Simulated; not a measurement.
# Sr3Ag: a trial structure relaxed, part 2 of 2

Aim: relax Sr3Ag from this start, BiF3 (D0_3) type (Fm-3m, No. 225), and see where it ends.

DFT PBE, scalar-relativistic, plane waves, PAW. The steps go on from the part before.

**4. Changed: mp_grid.grid [12, 12, 12]**

Input file input.yaml:

```yaml
crystal:
  lattice:
    - [0.0, 4.3466665983, 4.3466665983]
    - [4.3466665983, 0.0, 4.3466665983]
    - [4.3466665983, 4.3466665983, 0.0]
  atoms:
    - { symbol: Sr, position: [0.5, 0.5, 0.5] }
    - { symbol: Sr, position: [0.25, 0.25, 0.25] }
    - { symbol: Sr, position: [0.75, 0.75, 0.75] }
    - { symbol: Ag, position: [0.0, 0.0, 0.0] }
basis:
  ecutwfc: 420
kpoints:
  mp_grid: { grid: [12, 12, 12] }
hamiltonian:
  xc: pbe
scf:
  occupations: { method: gaussian, width: 0.1 }
output:
  forces: true
  eigenvalues: true
  stress: true
```

Run with:

```sh
$ dft run input.yaml --threads 1 --pin off --max-ram 2560MiB --backend cpu --events-out ev --progress --plain --runs-dir out
```

Log (excerpt; [...] marks lines left out):

```text
Warning: RAYON_NUM_THREADS=1 ignored (pool sized by the plan → 1); use --threads N
[...]
Pseudopotentials: kind: paw
Pseudopotential: Sr, paw, valence charge 10, recommended cutoff 420 eV (normal), Sr.paw
Pseudopotential: Ag, paw, valence charge 19, recommended cutoff 420 eV (normal), Ag.paw
Functional definition: PBE
[...]
Crystal: 4 atoms, lattice volume = 164.248 Å³
Basis set: ecut = 420 eV, 3215 PW (Γ), exchange–correlation on 90×90×90 points (8 copies of the dense FFT grid, shifted against one another)
Bands: 30, of which v1, the nominal top of the filled ones, is band 25 counted from 1 (24 counted from 0)
Symmetry: 48 space group operations
Space group: Fm-3m (ITA 225), of the structure as read, at distance tolerance 5.5e-5 Å
k-points: 72 of 1728
[...]
SCF iter   1: F=—  HF=-18222.836972 eV  |F-HF|=—  |Δ(HF+E_count)|=         —  Δρ=1.26e-3  dr2=3.40e-3  ethr=1.77e-3  ⟨swp⟩=9.6  Hψ=11059  notcnv=0
[...]
SCF iter   7: F=-18222.842507 eV  HF=-18222.842507 eV  |F-HF|=5.49e-10  |Δ(HF+E_count)|=   2.18e-8  Δρ=1.45e-6  dr2=5.70e-9  ethr=2.04e-10  ⟨swp⟩=9.7  Hψ=10236  notcnv=0
[...]
SCF converged after 7 iterations
Free energy (F): -18222.842507 eV
[...]
E sigma→0 (E₀):  -18222.826990 eV
Entropy (-TS):   -0.031034 eV (-7.759 meV/atom)
Fermi energy:    6.962427 eV
[...]
--- Forces (eV/Å), atoms counted from 1 ---
  atom   1  Sr    -0.00000000     0.00000000    -0.00000000
  atom   2  Sr    -0.00000000    -0.00000000     0.00000000
  atom   3  Sr     0.00000000     0.00000000     0.00000000
  atom   4  Ag    -0.00000000     0.00000000    -0.00000000
[...]
--- Stress (GPa, compression-positive) ---
        0.016977       0.000000      -0.000000
        0.000000       0.016977      -0.000000
        0.000000       0.000000       0.016977
  P = ⅓ Tr σ = 0.0170 GPa (0.170 kbar)
--- Band table (eV; the first three rows and the last of 72) ---
[...]
```

Wall time 17 s (1 thread of Arm Neoverse V1, shared host); peak memory 0.55 GiB.

| run | ending | energy change | pressure (GPa) | gap (eV) | force (eV/Å) | cycles | time |
| --- | --- | --- | --- | --- | --- | --- | --- |
| step 3 | converged | 0 | 0.0 | 0.00 | 0.00 | - | 62 s |
| variant | converged | +0.5 meV/atom | 0.0 | 0.00 | 0.00 | 7 | 17 s |

Changing the k-point mesh hardly moves the energy: +0.5 meV/atom.

**5. Second relaxation**

Input file input.yaml:

```yaml
crystal:
  lattice:
    - [0.0, 4.3466665983, 4.3466665983]
    - [4.3466665983, 0.0, 4.3466665983]
    - [4.3466665983, 4.3466665983, 0.0]
  atoms:
    - { symbol: Sr, position: [0.5, 0.5, 0.5] }
    - { symbol: Sr, position: [0.25, 0.25, 0.25] }
    - { symbol: Sr, position: [0.75, 0.75, 0.75] }
    - { symbol: Ag, position: [0.0, 0.0, 0.0] }
basis:
  ecutwfc: 420
kpoints:
  mp_grid: { grid: [10, 10, 10] }
hamiltonian:
  xc: pbe
scf:
  occupations: { method: gaussian, width: 0.1 }
output:
  forces: true
  stress: true
  eigenvalues: true
relax:
  adjacent_minimum: "off"
  f_tol: 0.01
  max_steps: 80
  cell: { stress_tol: 0.05 }
```

Run with:

```sh
$ dft run input.yaml --threads 1 --pin off --max-ram 2560MiB --backend cpu --events-out ev --progress --plain --runs-dir out
```

Log (excerpt; [...] marks lines left out):

```text
Warning: RAYON_NUM_THREADS=1 ignored (pool sized by the plan → 1); use --threads N
[...]
Pseudopotentials: kind: paw
Pseudopotential: Sr, paw, valence charge 10, recommended cutoff 420 eV (normal), Sr.paw
Pseudopotential: Ag, paw, valence charge 19, recommended cutoff 420 eV (normal), Ag.paw
Functional definition: PBE
[...]
Crystal: 4 atoms, lattice volume = 164.248 Å³
Basis set: ecut = 420 eV, 3215 PW (Γ), exchange–correlation on 90×90×90 points (8 copies of the dense FFT grid, shifted against one another)
Bands: 30, of which v1, the nominal top of the filled ones, is band 25 counted from 1 (24 counted from 0)
Symmetry: 48 space group operations
Space group: Fm-3m (ITA 225), of the structure as read, at distance tolerance 5.5e-5 Å
k-points: 47 of 1000
[...]
SCF iter   1: F=—  HF=-18222.839116 eV  |F-HF|=—  |Δ(HF+E_count)|=         —  Δρ=1.25e-3  dr2=3.47e-3  ethr=1.77e-3  ⟨swp⟩=9.4  Hψ=7212  notcnv=0
[...]
  atom   1  Sr     0.00000000     0.00000000     0.00000000
  atom   2  Sr     0.00000000     0.00000000     0.00000000
  atom   3  Sr     0.00000000     0.00000000    -0.00000000
  atom   4  Ag    -0.00000000     0.00000000     0.00000000
[...]
--- Stress (GPa, compression-positive) ---
        0.003411      -0.000000      -0.000000
        0.000000       0.003411      -0.000000
       -0.000000       0.000000       0.003411
  P = ⅓ Tr σ = 0.0034 GPa (0.034 kbar)
--- Band table (eV; the first three rows and the last of 47) ---
[...]
--- Relaxed structure (1 steps of the walk, 1 accepted, 1 SCFs on fresh bases) ---
  F+E_penalty+E_count = -18222.84431286 eV   max|allowed force component| = 6.939e-18 eV/Å   (the final SCF, on the basis selected at the relaxed cell)
  cell:  # Å, volume = 164.2476 Å³
    - [0.0, 4.3466665983, 4.3466665983]
    - [4.3466665983, 0.0, 4.3466665983]
    - [4.3466665983, 4.3466665983, 0.0]
  atoms:
    - { symbol: Sr, position: [0.5, 0.5, 0.5] }
    - { symbol: Sr, position: [0.25, 0.25, 0.25] }
    - { symbol: Sr, position: [0.75, 0.75, 0.75] }
    - { symbol: Ag, position: [0.0, 0.0, 0.0] }
```

Run time: 27 s. Hardware: 1 thread of Arm Neoverse V1, shared host; peak memory 0.5 GiB.

The steps of the relaxation:

| step | energy from step 1 (eV/cell) | largest force component (eV/Å) | pressure (GPa) | volume (Å³) |
| --- | --- | --- | --- | --- |
| 1 | 0.0000 | 0.0000 | 0.00 | 164.25 |
| 2 | 0.0000 | 0.0000 | 0.00 | 164.25 |

Step 1 is the start. Step 2 repeats the geometry before it on a plane-wave basis chosen anew for that cell, so its energy need not be comparable with the rows above.

Lengths and angles in the start's conventional setting:

|  | before | after | change |
| --- | --- | --- | --- |
| a (Å) | 8.693 | 8.693 | 0.0 % |
| b (Å) | 8.693 | 8.693 | 0.0 % |
| c (Å) | 8.693 | 8.693 | 0.0 % |
| volume (Å³/atom) | 41.06 | 41.06 | 0.0 % |
| shortest distance (Å) | 3.764 | 3.764 | 0.0 % |
| space group (0.01 Å) | Fm-3m | Fm-3m | same |

Forces and stress were held to the start's 48 operations: a distortion of lower symmetry was not tested.

**6. Changing settings: preconditioner none, f_tol 0.1, max_displacement 0.5**

input.yaml: that of step 5 with these lines changed.

```diff
@@ -18,10 +18,12 @@
   occupations: { method: gaussian, width: 0.1 }
+  mixing: { preconditioner: none }
 output:
   forces: true
+  eigenvalues: true
   stress: true
-  eigenvalues: true
 relax:
   adjacent_minimum: "off"
-  f_tol: 0.01
+  f_tol: 0.1
   max_steps: 80
   cell: { stress_tol: 0.05 }
+  max_displacement: 0.5
```

Run with:

```sh
$ dft run input.yaml --threads 1 --pin off --max-ram 2560MiB --backend cpu --events-out ev --progress --plain --runs-dir out
```

Log (excerpt; [...] marks lines left out):

```text
Warning: RAYON_NUM_THREADS=1 ignored (pool sized by the plan → 1); use --threads N
[...]
Pseudopotentials: kind: paw
Pseudopotential: Sr, paw, valence charge 10, recommended cutoff 420 eV (normal), Sr.paw
Pseudopotential: Ag, paw, valence charge 19, recommended cutoff 420 eV (normal), Ag.paw
Functional definition: PBE
[...]
Crystal: 4 atoms, lattice volume = 164.248 Å³
Basis set: ecut = 420 eV, 3215 PW (Γ), exchange–correlation on 90×90×90 points (8 copies of the dense FFT grid, shifted against one another)
Bands: 30, of which v1, the nominal top of the filled ones, is band 25 counted from 1 (24 counted from 0)
Symmetry: 48 space group operations
Space group: Fm-3m (ITA 225), of the structure as read, at distance tolerance 5.5e-5 Å
k-points: 47 of 1000
[...]
SCF iter   1: F=—  HF=-18222.839116 eV  |F-HF|=—  |Δ(HF+E_count)|=         —  Δρ=1.25e-3  dr2=3.47e-3  ethr=1.77e-3  ⟨swp⟩=9.4  Hψ=7212  notcnv=0
[...]
  atom   1  Sr     0.00000000    -0.00000000     0.00000000
  atom   2  Sr    -0.00000000    -0.00000000     0.00000000
  atom   3  Sr     0.00000000     0.00000000     0.00000000
  atom   4  Ag    -0.00000000     0.00000000    -0.00000000
[...]
--- Stress (GPa, compression-positive) ---
        0.003411       0.000000      -0.000000
        0.000000       0.003411       0.000000
       -0.000000       0.000000       0.003411
  P = ⅓ Tr σ = 0.0034 GPa (0.034 kbar)
--- Band table (eV; the first three rows and the last of 47) ---
[...]
--- Relaxed structure (1 steps of the walk, 1 accepted, 1 SCFs on fresh bases) ---
  F+E_penalty+E_count = -18222.84431286 eV   max|allowed force component| = 6.361e-18 eV/Å   (the final SCF, on the basis selected at the relaxed cell)
  cell:  # Å, volume = 164.2476 Å³
    - [0.0, 4.3466665983, 4.3466665983]
    - [4.3466665983, 0.0, 4.3466665983]
    - [4.3466665983, 4.3466665983, 0.0]
  atoms:
    - { symbol: Sr, position: [0.5, 0.5, 0.5] }
    - { symbol: Sr, position: [0.25, 0.25, 0.25] }
    - { symbol: Sr, position: [0.75, 0.75, 0.75] }
    - { symbol: Ag, position: [0.0, 0.0, 0.0] }
```

It took 26 s on 1 thread of Arm Neoverse V1, shared host; peak memory 0.5 GiB.

| run | ending | energy change | pressure (GPa) | gap (eV) | force (eV/Å) | cycles | time |
| --- | --- | --- | --- | --- | --- | --- | --- |
| step 5 | converged | 0 | 0.0 | 0.00 | 0.00 | - | 27 s |
| variant | converged | 0.0 meV/atom | 0.0 | 0.00 | 0.00 | - | 26 s |

With the changed mixing, convergence setting and walk settings the energy agrees within 0.5 meV/atom.

**7. Results**

The summary covers parts 1 to 2. Changes of volume or cell count from the first structure of part 1.

Formation energies count from the elements, computed with the same settings in runs not shown here.

```
                          quantity                                                                      value
               cell (conventional)  a = 8.693 Å, b = 8.693 Å, c = 8.693 Å, α = 90.00°, β = 90.00°, γ = 90.00°
                       space group                                                            Fm-3m (No. 225)
                            volume                                                              41.06 Å³/atom
                   gap on the mesh                                                               none (metal)
formation energy from the elements                                                             +0.096 eV/atom
```

The space group stayed Fm-3m, and from the first guess the volume went from 44.28 to 41.06 Å³/atom. The formation energy of +0.10 eV/atom is positive, so the elements lie lower than this structure; another structure of the compound can lie lower.
